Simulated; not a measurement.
# GaTe3W: from a guess to a relaxed structure

Where does this trial cell of GaTe3W go when cell and atoms are let free?

Program: an electronic-structure code. Level of theory: DFT PBE, scalar-relativistic, plane waves, PAW. These are calculated values, not measurements.

1 further run of the same task is left out (it didn't finish).

**1. Starting point**

The structure is cubic, space group Pm-3m (No. 221). The conventional cell has a = 4.959 Å, b = 4.959 Å, c = 4.959 Å, α = 90.00°, β = 90.00°, γ = 90.00°. Ga (site symmetry m-3m) has 12 Te at 3.51 Å in its first shell of neighbours. Te (site symmetry 4/mmm) is surrounded by 2 W at 2.48 Å and 4 Ga at 3.51 Å. W (site symmetry m-3m) is surrounded by 6 Te at 2.48 Å.

Structure file:

```cif
data_structure
_symmetry_space_group_name_H-M 'P 1'
_symmetry_Int_Tables_number 1
_cell_length_a 4.9592
_cell_length_b 4.9592
_cell_length_c 4.9592
_cell_angle_alpha 90.000
_cell_angle_beta 90.000
_cell_angle_gamma 90.000
_cell_volume 121.96
loop_
_atom_site_label
_atom_site_type_symbol
_atom_site_fract_x
_atom_site_fract_y
_atom_site_fract_z
_atom_site_occupancy
Ga1 Ga 0.00000 0.00000 0.00000 1
Te1 Te 0.50000 0.00000 0.50000 1
Te2 Te 0.00000 0.50000 0.50000 1
Te3 Te 0.50000 0.50000 0.00000 1
W1 W 0.50000 0.50000 0.50000 1
```

Recipe of the guess: species swapped into a database cell of ZnFe3C (Pm-3m, No. 221), with Ga on the Zn sites, Te on the Fe sites and W on the C sites. Lengths come from tabulated atomic sizes and are only a guess.

**2. A first look at the guess**

File input.yaml:

```yaml
crystal:
  lattice:
    - [4.9591827, 0.0, 0.0]
    - [0.0, 4.9591827, 0.0]
    - [0.0, 0.0, 4.9591827]
  atoms:
    - { symbol: Ga, position: [0.0, 0.0, 0.0] }
    - { symbol: Te, position: [0.5, 0.0, 0.5] }
    - { symbol: Te, position: [0.0, 0.5, 0.5] }
    - { symbol: Te, position: [0.5, 0.5, 0.0] }
    - { symbol: W, position: [0.5, 0.5, 0.5] }
basis:
  ecutwfc: 420
kpoints:
  mp_grid: { grid: [4, 4, 4] }
hamiltonian:
  xc: pbe
scf:
  occupations: { method: gaussian, width: 0.1 }
  lower_state_search: "off"
output:
  forces: true
  stress: true
  eigenvalues: true
```

Run with:

```console
> dft run input.yaml --threads 1 --pin off --max-ram 2560MiB --backend cpu --events-out ev --progress --plain --runs-dir out
```

Output, cut to the lines that bear on the results:

```text
[...]
SCF converged after 8 iterations
Free energy (F): -35103.191229 eV
[...]
E sigma→0 (E₀):  -35103.185168 eV
Entropy (-TS):   -0.012123 eV (-2.425 meV/atom)
Fermi energy:    12.580021 eV
[...]
--- Forces (eV/Å), atoms counted from 1 ---
  atom   1  Ga    -0.00000000     0.00000000     0.00000000
  atom   2  Te     0.00000000    -0.00000000     0.00000000
  atom   3  Te     0.00000000     0.00000000     0.00000000
  atom   4  Te     0.00000000    -0.00000000    -0.00000000
  atom   5  W      0.00000000    -0.00000000     0.00000000
[...]
--- Stress (GPa, compression-positive) ---
       23.065436       0.000000       0.000000
        0.000000      23.065436       0.000000
       -0.000000       0.000000      23.065436
  P = ⅓ Tr σ = 23.0654 GPa (230.654 kbar)
--- Band table (eV; the first three rows and the last of 10) ---
[...]
```

Run time: 3.8 s. Hardware: 1 thread of Arm Neoverse V1, shared host; peak memory 0.4 GiB.

Read-out: pressure 23.1 GPa, largest force 0.00 eV/Å, gap on this mesh none (metal). A guess like this is first relaxed loosely on the coarse mesh.

**3. Coarse relaxation**

Edit input.yaml of step 2 so:

```diff
@@ -24 +24,6 @@
   eigenvalues: true
+relax:
+  adjacent_minimum: "off"
+  f_tol: 0.04
+  max_steps: 70
+  cell: { stress_tol: 0.4 }
```

Run with:

```console
> dft run input.yaml --threads 1 --pin off --max-ram 2560MiB --backend cpu --events-out ev --progress --plain --runs-dir out
```

Output:

```text
Warning: RAYON_NUM_THREADS=1 ignored (pool sized by the plan → 1); use --threads N
Engine: dft, aarch64-unknown-linux-gnu
Pseudopotentials: kind: paw
Pseudopotential: Ga, paw, valence charge 13, recommended cutoff 420 eV (normal), Ga.paw
Pseudopotential: Te, paw, valence charge 16, recommended cutoff 420 eV (normal), Te.paw
Pseudopotential: W, paw, valence charge 14, recommended cutoff 420 eV (normal), W.paw
Functional definition: PBE
  parameter kappa = 0.804
  parameter beta = 0.06672455060314922
  exchange = pbe_x(kappa = kappa, mu = beta*pi^2/3)
  correlation = pbe_c(beta = beta)
Crystal: 5 atoms, lattice volume = 121.964 Å³
Basis set: ecut = 420 eV, 2373 PW (Γ), exchange–correlation on 72×72×72 points (8 copies of the dense FFT grid, shifted against one another)
Bands: 45, of which v1, the nominal top of the filled ones, is band 38 counted from 1 (37 counted from 0)
Symmetry: 48 space group operations
Space group: Pm-3m (ITA 221), of the structure as read, at distance tolerance 5.0e-5 Å
k-points: 10 of 64
Non-local potential: Ga, projectors of the file, l = 0: 2, l = 1: 2, l = 2: 3, l = 3: 1
Non-local potential: Te, projectors of the file, l = 0: 2, l = 1: 2, l = 2: 2, l = 3: 2
Non-local potential: W, projectors of the file, l = 0: 3, l = 1: 2, l = 2: 2, l = 3: 1
PAW form: soft (Blöchl's): semilocal exchange-correlation on the pseudo side does not see the compensation charge
PAW one-centre angular grid: Ga, 590 points (default); XC on 64 Gauss nodes
PAW one-centre angular grid: Te, 590 points (default); XC on 64 Gauss nodes
PAW one-centre angular grid: W, 590 points (default); XC on 64 Gauss nodes
Initial density: superposition of atomic densities (neutral atoms: chi_scale 0, normalization atom), corrected by the library's trained network
Initial wavefunctions: pseudopotential atomic-orbital guess
Functional: x = pbe(κ = 0.804, μ = 0.2195149727645171), c = pbe(β = 0.06672455060314922)
SCF iter   1: F=—  HF=-35103.210169 eV  |F-HF|=—  |Δ(HF+E_count)|=         —  Δρ=4.39e-3  dr2=6.28e-2  ethr=1.77e-3  ⟨swp⟩=7.8  Hψ=1862  notcnv=0  defer=1
preconditioner: auto → Kerker (q_TF=auto, 2.516 Å⁻¹)  [metal: Δε(μ)=0.100 eV  Ē_g=10.433 eV  σ=0.100 eV  W_gap=0.45  n_scr=26 (ndim 8)  ℏωp=20.5 eV  f_vac=0.000  D(μ)=2.59/eV (n_scr^D=18)]
SCF iter   2: F=—  HF=-35103.202563 eV  |F-HF|=—  |Δ(HF+E_count)|=   7.61e-3  Δρ=2.98e-3  dr2=3.58e-2  ethr=8.38e-5  ⟨swp⟩=1.7  Hψ=546  notcnv=0  defer=1
SCF iter   3: F=—  HF=-35103.192430 eV  |F-HF|=—  |Δ(HF+E_count)|=   1.01e-2  Δρ=1.00e-3  dr2=3.75e-3  ethr=4.77e-5  ⟨swp⟩=2.0  Hψ=517  notcnv=0  defer=1
SCF iter   4: F=—  HF=-35103.191397 eV  |F-HF|=—  |Δ(HF+E_count)|=   1.03e-3  Δρ=3.92e-4  dr2=1.31e-4  ethr=4.99e-6  ⟨swp⟩=2.0  Hψ=622  notcnv=0  defer=1
SCF iter   5: F=—  HF=-35103.191258 eV  |F-HF|=—  |Δ(HF+E_count)|=   1.38e-4  Δρ=1.89e-4  dr2=4.37e-5  ethr=1.75e-7  ⟨swp⟩=2.0  Hψ=615  notcnv=0  defer=2
SCF iter   6: F=—  HF=-35103.191229 eV  |F-HF|=—  |Δ(HF+E_count)|=   2.93e-5  Δρ=5.22e-5  dr2=3.85e-6  ethr=5.82e-8  ⟨swp⟩=2.0  Hψ=626  notcnv=0  defer=4
SCF iter   7: F=—  HF=-35103.191229 eV  |F-HF|=—  |Δ(HF+E_count)|=   3.67e-8  Δρ=1.12e-5  dr2=2.14e-7  ethr=5.13e-9  ⟨swp⟩=2.1  Hψ=613  notcnv=0  defer=4
SCF iter   8: F=-35103.191229 eV  HF=-35103.191229 eV  |F-HF|=1.53e-9  |Δ(HF+E_count)|=   1.27e-8  Δρ=3.03e-6  dr2=1.13e-8  ethr=1.33e-10  ⟨swp⟩=11.2  Hψ=1901  notcnv=0
SCF 1 converged in 8 iterations: F = -35103.191229 eV  dr2 = 1.13e-8
relax step   1: F+E_penalty+E_count = -35103.19122920 eV  Δ(F+E_penalty+E_count) = +0.000e0 eV  max|allowed force component| = 1.315e-28 eV/Å  Δτ_max = 0.0000 Å  P = +23.065 GPa  Ω = 121.964 Å³  (8 SCF iters, dr2 threshold 1.00e-7 eV, accepted)
Crystal: 5 atoms, lattice volume = 140.684 Å³
Basis set: ecut = 420 eV, 2777 PW (Γ), exchange–correlation on 72×72×72 points (8 copies of the dense FFT grid, shifted against one another)
Initial density: handed on by an earlier stage of this run
Initial wavefunctions: those handed on with the density
iter 1 solved again at ethr=1.36e-3 eV; its pass at ethr=3.10e-3 eV (dr2=1.02e0 eV) is discarded
SCF iter   1: F=—  HF=-35104.964118 eV  |F-HF|=—  |Δ(HF+E_count)|=         —  Δρ=1.51e-2  dr2=1.02e0  ethr=1.36e-3  ⟨swp⟩=1.1  Hψ=2336  notcnv=0
preconditioner: auto → Resta (q_TF=auto, 2.457 Å⁻¹)  ε∞=4.7  [insulator: Δε(μ)=0.131 eV  Ē_g=9.914 eV  σ=0.100 eV  W_gap=0.63  n_scr=32 (ndim 8)  ℏωp=19.0 eV  f_vac=0.002  D(μ)=5.38/eV (n_scr^D=32)  ε∞_Penn≈4.7]
SCF iter   2: F=—  HF=-35104.843439 eV  |F-HF|=—  |Δ(HF+E_count)|=   1.21e-1  Δρ=7.57e-3  dr2=2.57e-1  ethr=1.36e-3  ⟨swp⟩=1.9  Hψ=492  notcnv=0
SCF iter   3: F=—  HF=-35104.807073 eV  |F-HF|=—  |Δ(HF+E_count)|=   3.64e-2  Δρ=1.20e-3  dr2=1.50e-3  ethr=3.42e-4  ⟨swp⟩=2.3  Hψ=618  notcnv=0
SCF iter   4: F=—  HF=-35104.806793 eV  |F-HF|=—  |Δ(HF+E_count)|=   2.80e-4  Δρ=6.59e-4  dr2=3.35e-4  ethr=2.00e-6  ⟨swp⟩=3.0  Hψ=739  notcnv=0
SCF iter   5: F=—  HF=-35104.806595 eV  |F-HF|=—  |Δ(HF+E_count)|=   1.98e-4  Δρ=1.77e-4  dr2=5.64e-5  ethr=4.46e-7  ⟨swp⟩=2.0  Hψ=687  notcnv=0
SCF iter   6: F=—  HF=-35104.806597 eV  |F-HF|=—  |Δ(HF+E_count)|=   2.20e-6  Δρ=4.52e-5  dr2=4.32e-6  ethr=7.52e-8  ⟨swp⟩=2.0  Hψ=621  notcnv=0
SCF iter   7: F=-35104.806599 eV  HF=-35104.806599 eV  |F-HF|=7.94e-8  |Δ(HF+E_count)|=   2.07e-6  Δρ=9.88e-6  dr2=2.31e-7  ethr=6.67e-10  ⟨swp⟩=9.5  Hψ=2253  notcnv=0
SCF 2 converged in 7 iterations: F = -35104.806599 eV  dr2 = 2.31e-7
relax step   2: F+E_penalty+E_count = -35104.80659947 eV  Δ(F+E_penalty+E_count) = -1.615e0 eV  max|allowed force component| = 1.488e-29 eV/Å  Δτ_max = 0.0000 Å  P = +6.562 GPa  Ω = 140.684 Å³  energy of the carried Pulay correction = -4.091e-3 eV  (7 SCF iters, dr2 threshold 5.00e-7 eV, accepted)
Crystal: 5 atoms, lattice volume = 149.809 Å³
Basis set: ecut = 420 eV, 2945 PW (Γ), exchange–correlation on 72×72×72 points (8 copies of the dense FFT grid, shifted against one another)
iter 1 solved again at ethr=1.76e-4 eV; its pass at ethr=3.10e-3 eV (dr2=1.32e-1 eV) is discarded
SCF iter   1: F=—  HF=-35105.055705 eV  |F-HF|=—  |Δ(HF+E_count)|=         —  Δρ=5.25e-3  dr2=1.31e-1  ethr=1.76e-4  ⟨swp⟩=1.8  Hψ=2189  notcnv=0
preconditioner: auto → Resta (q_TF=auto, 2.431 Å⁻¹)  ε∞=4.7  [insulator: Δε(μ)=0.129 eV  Ē_g=9.642 eV  σ=0.100 eV  W_gap=0.63  n_scr=32 (ndim 8)  ℏωp=18.5 eV  f_vac=0.009  D(μ)=5.70/eV (n_scr^D=32)  ε∞_Penn≈4.7]
SCF iter   2: F=—  HF=-35105.040463 eV  |F-HF|=—  |Δ(HF+E_count)|=   1.52e-2  Δρ=2.54e-3  dr2=3.09e-2  ethr=1.75e-4  ⟨swp⟩=1.0  Hψ=450  notcnv=0
SCF iter   3: F=—  HF=-35105.035892 eV  |F-HF|=—  |Δ(HF+E_count)|=   4.57e-3  Δρ=3.23e-4  dr2=1.32e-4  ethr=4.12e-5  ⟨swp⟩=2.0  Hψ=508  notcnv=0
SCF iter   4: F=—  HF=-35105.035845 eV  |F-HF|=—  |Δ(HF+E_count)|=   4.71e-5  Δρ=2.00e-4  dr2=3.03e-5  ethr=1.75e-7  ⟨swp⟩=3.0  Hψ=891  notcnv=0
SCF iter   5: F=—  HF=-35105.035804 eV  |F-HF|=—  |Δ(HF+E_count)|=   4.17e-5  Δρ=4.63e-5  dr2=5.13e-6  ethr=4.03e-8  ⟨swp⟩=3.0  Hψ=665  notcnv=0
SCF iter   6: F=—  HF=-35105.035805 eV  |F-HF|=—  |Δ(HF+E_count)|=   1.64e-6  Δρ=1.57e-5  dr2=5.32e-7  ethr=6.84e-9  ⟨swp⟩=2.0  Hψ=652  notcnv=0
SCF iter   7: F=-35105.035805 eV  HF=-35105.035805 eV  |F-HF|=1.58e-8  |Δ(HF+E_count)|=   2.54e-7  Δρ=5.59e-6  dr2=7.58e-8  ethr=6.67e-10  ⟨swp⟩=6.9  Hψ=1968  notcnv=0
SCF 3 converged in 7 iterations: F = -35105.035805 eV  dr2 = 7.58e-8
relax step   3: F+E_penalty+E_count = -35105.03580548 eV  Δ(F+E_penalty+E_count) = -2.292e-1 eV  max|allowed force component| = 5.333e-29 eV/Å  Δτ_max = 0.0000 Å  P = +1.806 GPa  Ω = 149.809 Å³  energy of the carried Pulay correction = -5.882e-3 eV  (7 SCF iters, dr2 threshold 5.00e-7 eV, accepted)
Crystal: 5 atoms, lattice volume = 153.592 Å³
Basis set: ecut = 420 eV, 2969 PW (Γ), exchange–correlation on 72×72×72 points (8 copies of the dense FFT grid, shifted against one another)
iter 1 solved again at ethr=2.29e-5 eV; its pass at ethr=3.10e-3 eV (dr2=1.72e-2 eV) is discarded
SCF iter   1: F=—  HF=-35105.061471 eV  |F-HF|=—  |Δ(HF+E_count)|=         —  Δρ=1.87e-3  dr2=1.70e-2  ethr=2.29e-5  ⟨swp⟩=2.0  Hψ=2118  notcnv=0
preconditioner: auto → LDOS  [insulator: Δε(μ)=0.122 eV  Ē_g=9.546 eV  σ=0.100 eV  W_gap=0.60  n_scr=32 (ndim 8)  ℏωp=18.2 eV  f_vac=0.011  D(μ)=6.02/eV (n_scr^D=56)  ε∞_Penn≈4.6  β→1.0]
SCF iter   2: F=—  HF=-35105.059218 eV  |F-HF|=—  |Δ(HF+E_count)|=   2.25e-3  Δρ=8.56e-4  dr2=2.09e-3  ethr=2.27e-5  ⟨swp⟩=1.3  Hψ=454  notcnv=0
SCF iter   3: F=—  HF=-35105.059368 eV  |F-HF|=—  |Δ(HF+E_count)|=   1.49e-4  Δρ=6.51e-4  dr2=6.22e-4  ethr=2.79e-6  ⟨swp⟩=2.0  Hψ=600  notcnv=0
SCF iter   4: F=—  HF=-35105.059006 eV  |F-HF|=—  |Δ(HF+E_count)|=   3.62e-4  Δρ=2.46e-4  dr2=1.62e-4  ethr=8.30e-7  ⟨swp⟩=3.0  Hψ=660  notcnv=0
SCF iter   5: F=—  HF=-35105.058857 eV  |F-HF|=—  |Δ(HF+E_count)|=   1.48e-4  Δρ=5.65e-5  dr2=1.57e-5  ethr=2.16e-7  ⟨swp⟩=2.0  Hψ=692  notcnv=0
SCF iter   6: F=—  HF=-35105.058854 eV  |F-HF|=—  |Δ(HF+E_count)|=   3.15e-6  Δρ=1.31e-5  dr2=6.85e-7  ethr=2.09e-8  ⟨swp⟩=2.0  Hψ=707  notcnv=0
SCF iter   7: F=-35105.058854 eV  HF=-35105.058854 eV  |F-HF|=2.49e-8  |Δ(HF+E_count)|=   1.55e-7  Δρ=2.94e-6  dr2=2.01e-8  ethr=6.67e-10  ⟨swp⟩=7.6  Hψ=2054  notcnv=0
SCF 4 converged in 7 iterations: F = -35105.058854 eV  dr2 = 2.01e-8
relax step   4: F+E_penalty+E_count = -35105.05885396 eV  Δ(F+E_penalty+E_count) = -2.305e-2 eV  max|allowed force component| = 2.942e-29 eV/Å  Δτ_max = 0.0000 Å  P = +0.239 GPa  Ω = 153.592 Å³  energy of the carried Pulay correction = -6.590e-3 eV  (7 SCF iters, dr2 threshold 5.00e-7 eV, accepted)
Initial wavefunctions: pseudopotential atomic-orbital guess (no wavefunctions were taken with the density)
iter 1 solved again at ethr=3.90e-7 eV; its pass at ethr=3.10e-3 eV (dr2=2.93e-4 eV) is discarded
SCF iter   1: F=—  HF=-35105.043462 eV  |F-HF|=—  |Δ(HF+E_count)|=         —  Δρ=1.07e-3  dr2=6.13e-5  ethr=3.90e-7  ⟨swp⟩=3.4  Hψ=2939  notcnv=0
preconditioner: auto → LDOS  [insulator: Δε(μ)=0.127 eV  Ē_g=9.548 eV  σ=0.100 eV  W_gap=0.62  n_scr=32 (ndim 8)  ℏωp=18.2 eV  f_vac=0.011  D(μ)=5.90/eV (n_scr^D=56)  ε∞_Penn≈4.6  β→1.0]
SCF iter   2: F=—  HF=-35105.065995 eV  |F-HF|=—  |Δ(HF+E_count)|=   2.25e-2  Δρ=9.61e-5  dr2=1.23e-5  ethr=8.18e-8  ⟨swp⟩=2.0  Hψ=646  notcnv=0
SCF iter   3: F=—  HF=-35105.065973 eV  |F-HF|=—  |Δ(HF+E_count)|=   2.19e-5  Δρ=7.27e-5  dr2=6.11e-6  ethr=1.65e-8  ⟨swp⟩=2.0  Hψ=616  notcnv=0
SCF iter   4: F=—  HF=-35105.065988 eV  |F-HF|=—  |Δ(HF+E_count)|=   1.49e-5  Δρ=2.41e-5  dr2=1.61e-6  ethr=8.14e-9  ⟨swp⟩=2.0  Hψ=599  notcnv=0
SCF iter   5: F=—  HF=-35105.065992 eV  |F-HF|=—  |Δ(HF+E_count)|=   4.59e-6  Δρ=5.98e-6  dr2=1.55e-7  ethr=2.15e-9  ⟨swp⟩=2.0  Hψ=631  notcnv=0
SCF iter   6: F=—  HF=-35105.065992 eV  |F-HF|=—  |Δ(HF+E_count)|=   7.46e-8  Δρ=2.31e-6  dr2=2.00e-8  ethr=2.06e-10  ⟨swp⟩=2.0  Hψ=616  notcnv=0
SCF iter   7: F=-35105.065992 eV  HF=-35105.065992 eV  |F-HF|=6.62e-10  |Δ(HF+E_count)|=  8.44e-10  Δρ=6.02e-7  dr2=9.79e-10  ethr=4.27e-12  ⟨swp⟩=4.4  Hψ=1737  notcnv=0
SCF 5 converged in 7 iterations: F = -35105.065992 eV  dr2 = 9.79e-10
relax step   5: F+E_penalty+E_count = -35105.06599237 eV  Δ(F+E_penalty+E_count) = -7.138e-3 eV  max|allowed force component| = 3.334e-29 eV/Å  Δτ_max = 0.0000 Å  P = +0.300 GPa  Ω = 153.592 Å³  stress off target by 3.00e-1 GPa  SCF on the basis re-selected at this cell (its energy is not comparable with the rows above)  (7 SCF iters)
basis re-selected at this cell: Δ(F+E_penalty+E_count) = -7.138e-3 eV, ΔP = +0.061 GPa vs the last step (what re-selecting the basis moved, of the pressure what is left beyond the Pulay correction that the steps carried, after the strain that the cell walked since its last selection, with what the two solves' SCF thresholds leave and, on support functions, any second-order correction that the steps lacked; it is no measure of the basis error at this ecutwfc). This SCF's stress stands 3.00e-1 GPa from its target on what of the cell is left free (relax.cell.stress_tol is 4.00e-1 GPa) and its largest allowed force component is 3.33e-29 eV/Å (relax.f_tol is 4.00e-2 eV/Å): within both
SCF converged after 7 iterations
Free energy (F): -35105.065992 eV
Harris-Foulkes:  -35105.065992 eV  (|F-HF|=6.62e-10)
Internal energy: -35105.036532 eV  (E = F + TS)
E sigma→0 (E₀):  -35105.051262 eV
Entropy (-TS):   -0.029460 eV (-5.892 meV/atom)
Fermi energy:    9.057053 eV
--- Per-component energies (eV) ---
  E_band       = -1104.536106
  E_kinetic    = 1102.622402
  E_local      = -7358.315725  (includes V_loc(G=0)·N_el)
  E_nonlocal   = -507.768332
  E_hartree    = 3965.632375
  E_xc         = -705.605793
  E_vxc        = -604.269742  (∫ρ·V_xc dr)
  E_paw        = -24533.714947  (= ΣΔE_a)
  E_vpaw       = -1668.069266  (= ΣTr[D̂ρ^β])
  E_aug_tail   = -0.000714  (compensation charges beyond the density's cutoff)
  E_ewald      = -7067.885798
  E_smearing   = -0.029460  (= −TS)
  E_closure    = -0.000000  (closes the sum)
  Σ components = -35105.065992   (vs F -35105.065992, Δ=0.00e0)
--- Forces (eV/Å), atoms counted from 1 ---
  atom   1  Ga    -0.00000000    -0.00000000    -0.00000000
  atom   2  Te    -0.00000000    -0.00000000     0.00000000
  atom   3  Te     0.00000000     0.00000000     0.00000000
  atom   4  Te    -0.00000000    -0.00000000     0.00000000
  atom   5  W      0.00000000     0.00000000     0.00000000
  max |Σ_I F_I| component: 3.19e-29 eV/Å
--- Stress (GPa, compression-positive) ---
        0.300458      -0.000000      -0.000000
       -0.000000       0.300458       0.000000
       -0.000000       0.000000       0.300458
  P = ⅓ Tr σ = 0.3005 GPa (3.005 kbar)
--- Band table (eV; the first three rows and the last of 10) ---
  k-point 0: bands = ["-65.8502", "-30.1175", "-30.1175", "-30.1175", "-27.9789", "-27.9758", "-27.9758", "-27.9358", "-27.9358", "-27.9358", "-27.9251", "-27.9251", "-27.9239", "-27.9239", "-27.9239", "-27.9220", "-27.9220", "-27.9220", "-27.9190", "-6.4041", "-6.4041", "-6.4032", "-6.4032", "-6.4032", "-3.6987", "-1.9169", "-1.9169", "3.9765", "4.6849", "4.6849", "4.6849", "7.4315", "7.4315", "7.4315", "7.8299", "7.8299", "7.8299", "8.3747", "8.3747", "8.3747", "9.2816", "9.2816", "10.8084", "12.3406", "12.3406"]
  k-point 1: bands = ["-65.8501", "-30.1379", "-30.1181", "-30.1181", "-27.9779", "-27.9758", "-27.9516", "-27.9357", "-27.9333", "-27.9333", "-27.9251", "-27.9243", "-27.9240", "-27.9240", "-27.9240", "-27.9235", "-27.9235", "-27.9220", "-27.9198", "-6.4039", "-6.4036", "-6.4035", "-6.4035", "-6.4032", "-3.4843", "-2.0115", "-1.9044", "3.4796", "4.6421", "4.8653", "4.8653", "6.3812", "6.3812", "7.3669", "7.4447", "7.5015", "8.2631", "8.2631", "9.1076", "9.1076", "9.3132", "9.6754", "11.4881", "11.8195", "11.8195"]
  k-point 2: bands = ["-65.8501", "-30.1578", "-30.1188", "-30.1188", "-27.9778", "-27.9758", "-27.9356", "-27.9290", "-27.9290", "-27.9269", "-27.9269", "-27.9268", "-27.9250", "-27.9241", "-27.9239", "-27.9239", "-27.9231", "-27.9220", "-27.9210", "-6.4037", "-6.4037", "-6.4036", "-6.4032", "-6.4031", "-3.1963", "-2.1834", "-1.8917", "3.5500", "3.7224", "5.2949", "5.2949", "5.5757", "5.5757", "7.2312", "7.4582", "7.7451", "8.3934", "8.3934", "9.2639", "9.3308", "9.5976", "9.5976", "11.0065", "11.5452", "11.5452"]
  k-point 9: bands = ["-65.8500", "-30.1603", "-30.1603", "-30.1603", "-27.9361", "-27.9361", "-27.9361", "-27.9301", "-27.9301", "-27.9301", "-27.9261", "-27.9231", "-27.9231", "-27.9204", "-27.9204", "-27.9204", "-27.9170", "-27.9170", "-27.9170", "-6.4049", "-6.4049", "-6.4049", "-6.4022", "-6.4022", "-2.0191", "-2.0191", "-2.0191", "1.9272", "3.7965", "4.1468", "4.1468", "4.1468", "4.4315", "4.4315", "9.1782", "9.1782", "9.1782", "9.5009", "9.5009", "9.5009", "13.0434", "13.0434", "13.0434", "13.9401", "13.9401"]
--- Relaxed structure (4 steps of the walk, 4 accepted, 1 SCFs on fresh bases) ---
  F+E_penalty+E_count = -35105.06599237 eV   max|allowed force component| = 3.334e-29 eV/Å   (the final SCF, on the basis selected at the relaxed cell)
  cell:  # Å, volume = 153.5922 Å³
    - [5.355373051428669, 9.208352546601471e-34, 2.5679065925163142e-33]
    - [9.208352546601471e-34, 5.355373051428669, -2.5679065925163143e-34]
    - [2.5679065925163142e-33, -2.5679065925163143e-34, 5.355373051428669]
  atoms:
    - { symbol: Ga, position: [4.4790428925420315e-34, -1.8382199154367534e-34, -6.472605336040565e-35] }
    - { symbol: Te, position: [0.5, 2.3301379209729434e-35, 0.5] }
    - { symbol: Te, position: [-8.595619886274882e-34, 0.5, 0.5] }
    - { symbol: Te, position: [0.5, 0.5, 1.0356168537667357e-34] }
    - { symbol: W, position: [0.5, 0.5, 0.5] }
```

Run time: 22 s. Hardware: 1 thread of Arm Neoverse V1, shared host; peak memory 0.42 GiB.

Step by step:

```
step  E - E(step 1) (eV/cell)  largest force component (eV/Å)  pressure (GPa)  volume (Å³)
   1                   0.0000                          0.0000           23.07       121.96
   2                  -1.6154                          0.0000            6.56       140.68
   3                  -1.8446                          0.0000            1.81       149.81
   4                  -1.8676                          0.0000            0.24       153.59
   5                  -1.8748                          0.0000            0.30       153.59
```

Step 1 is the start. Step 5 repeats the geometry before it on a plane-wave basis chosen anew for that cell, so its energy need not be comparable with the rows above.

|  | before | after | change |
| --- | --- | --- | --- |
| a (Å) | 4.959 | 5.355 | +8.0 % |
| b (Å) | 4.959 | 5.355 | +8.0 % |
| c (Å) | 4.959 | 5.355 | +8.0 % |
| volume (Å³/atom) | 24.39 | 30.72 | +25.9 % |
| shortest distance (Å) | 2.480 | 2.678 | +8.0 % |
| space group (0.01 Å) | Pm-3m | Pm-3m | same |

Forces and stress were held to the start's 48 operations: a distortion of lower symmetry was not tested.

(Part 1 of 2 ends here.)
